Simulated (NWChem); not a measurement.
hexafluorobenzene (C₆F₆); SMILES c1(c(F)c(c(F)c(F)c1F)F)F

Program: NWChem. Structure relaxed at the B3LYP/6-31G* (spherical d) level. Not confirmed as a minimum by frequencies. B3LYP is NWChem's, with the RPA form of VWN correlation. Level: B3LYP/def2-SVP with COSMO at NWChem's default radii, gas-phase geometry; rows give the dielectric constant.

```json
[
 {"dielectric constant": "2.0", "electrostatic solvation energy (kcal/mol)": "-1.2"},
 {"dielectric constant": "7.6", "electrostatic solvation energy (kcal/mol)": "-2.2"},
 {"dielectric constant": "20.7", "electrostatic solvation energy (kcal/mol)": "-2.4"},
 {"dielectric constant": "25.0", "electrostatic solvation energy (kcal/mol)": "-2.5"},
 {"dielectric constant": "78.4", "electrostatic solvation energy (kcal/mol)": "-2.5"}
]
```
